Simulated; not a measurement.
# C3H8GaN: single point from an input written key by key

A script is to give a single point from an input written key by key; the system is C3H8GaN. SMILES: CC#[N+][GaH2-][CH3].

Program: an electronic-structure code, driven from Python. Level of theory: Hartree-Fock/def2-SVP. These are calculated values, not measurements.

## Step 1: Starting point

Bond lengths: C1–C2 1.463 Å, C2–N3 1.157 Å, N3–Ga4 1.868 Å, Ga4–C5 1.998 Å, C1–H6 1.109 Å, C1–H7 1.109 Å, C1–H8 1.109 Å, Ga4–H9 1.610 Å, Ga4–H10 1.610 Å, C5–H11 1.109 Å, C5–H12 1.109 Å, C5–H13 1.109 Å. Angles (14 of 20 angles, heavy atoms first): C1–C2–N3 180.0°, C2–N3–Ga4 179.9°, N3–Ga4–C5 109.3°, C2–C1–H6 109.5°, C2–C1–H7 109.5°, C2–C1–H8 109.5°, N3–Ga4–H9 109.5°, N3–Ga4–H10 109.5°, C5–Ga4–H9 109.4°, C5–Ga4–H10 109.4°, Ga4–C5–H11 109.4°, Ga4–C5–H12 109.5°, Ga4–C5–H13 109.4°, H6–C1–H7 109.5°.

No structure file is read: the coordinates are typed or built in the script.

## Step 2: Script

deck_c3h8gan.py

```python
"""C3H8GaN through the session interface."""

import logging
import sys

import dft as az

logging.basicConfig(stream=sys.stdout, format="%(levelname)s:%(name)s:%(message)s")
log = logging.getLogger("c3h8gan")
log.setLevel(logging.INFO)


def main() -> None:
    deck = {
        "crystal": {
            "periodic": [False, False, False],
            "atoms": [
                {"symbol": "C", "position_ang": [2.9119, -0.753, -0.057]},
                {"symbol": "C", "position_ang": [1.5723, -0.2028, 0.1482]},
                {"symbol": "N", "position_ang": [0.5126, 0.2323, 0.3104]},
                {"symbol": "Ga", "position_ang": [-1.1993, 0.9328, 0.5703]},
                {"symbol": "C", "position_ang": [-2.501, -0.0615, -0.5731]},
                {"symbol": "H", "position_ang": [2.8308, -1.801, -0.4118]},
                {"symbol": "H", "position_ang": [3.4487, -0.1464, -0.8151]},
                {"symbol": "H", "position_ang": [3.4722, -0.7289, 0.9002]},
                {"symbol": "H", "position_ang": [-1.2095, 2.4905, 0.1633]},
                {"symbol": "H", "position_ang": [-1.615, 0.7742, 2.1176]},
                {"symbol": "H", "position_ang": [-2.2142, 0.0482, -1.6391]},
                {"symbol": "H", "position_ang": [-3.5189, 0.3513, -0.4186]},
                {"symbol": "H", "position_ang": [-2.4903, -1.1355, -0.2954]},
            ],
        },
        "basis": {"gaussian": {"orbitals": "def2-SVP"}},
        "hamiltonian": {"xc": "hf"},
    }
    session = az.Session.from_dict(deck)
    rep = session.plan(threads=1).execute().report

    log.info(f"E = {rep['free_energy_ev']:.6f} eV = {rep['free_energy_ev'] / 27.211386246:.7f} Ha")
    print("converged:", rep["converged"], " doubts:", rep["published_state_doubts"] or "none")
    symbols = ["C", "C", "N", "Ga", "C", "H", "H", "H", "H", "H", "H", "H", "H"]
    state = rep["mean_field"]["state"]
    log.info(f"mean field: {state['energy']['hartree']:.7f} Ha, <S^2> = {abs(state['spin_squared']):.4f}, stability: {state.get('stability', {}).get('kind')}")


if __name__ == "__main__":
    main()
```

## Step 3: The input behind the calls

The package turns the script's settings into the engine's input:

```yaml
crystal:
  periodic: [false, false, false]
  atoms:
    - { symbol: C, position_ang: [2.9119, -0.753, -0.057] }
    - { symbol: C, position_ang: [1.5723, -0.2028, 0.1482] }
    - { symbol: "N", position_ang: [0.5126, 0.2323, 0.3104] }
    - { symbol: Ga, position_ang: [-1.1993, 0.9328, 0.5703] }
    - { symbol: C, position_ang: [-2.501, -0.0615, -0.5731] }
    - { symbol: H, position_ang: [2.8308, -1.801, -0.4118] }
    - { symbol: H, position_ang: [3.4487, -0.1464, -0.8151] }
    - { symbol: H, position_ang: [3.4722, -0.7289, 0.9002] }
    - { symbol: H, position_ang: [-1.2095, 2.4905, 0.1633] }
    - { symbol: H, position_ang: [-1.615, 0.7742, 2.1176] }
    - { symbol: H, position_ang: [-2.2142, 0.0482, -1.6391] }
    - { symbol: H, position_ang: [-3.5189, 0.3513, -0.4186] }
    - { symbol: H, position_ang: [-2.4903, -1.1355, -0.2954] }
basis:
  gaussian:
    orbitals: def2-SVP
hamiltonian:
  xc: hf
```

## Step 4: The run

Started as:

```console
python deck_c3h8gan.py
```

Standard output:

```text
INFO:c3h8gan:E = -57022.696743 eV = -2095.5454539 Ha
converged: True  doubts: none
INFO:c3h8gan:mean field: -2095.5454539 Ha, <S^2> = 0.0000, stability: minimum
```

Wall time 3.1 s (1 thread of Arm Neoverse V2, shared host); peak memory 0.31 GiB.

## Step 5: Size and end state of the run

From the engine's report, whether the script printed it or not:

| item | value |
| --- | --- |
| SCF cycles in all | 12 |
| orbitals | 128 |
| total energy (eV) | -57022.69674 |

## Step 6: Results

| quantity | value |
| --- | --- |
| total energy | -57022.6967 eV |

The run converged in 12 cycles with 128 orbitals. The geometry is a force-field or estimated start, not a minimum of this method, and the basis set is short of its limit.
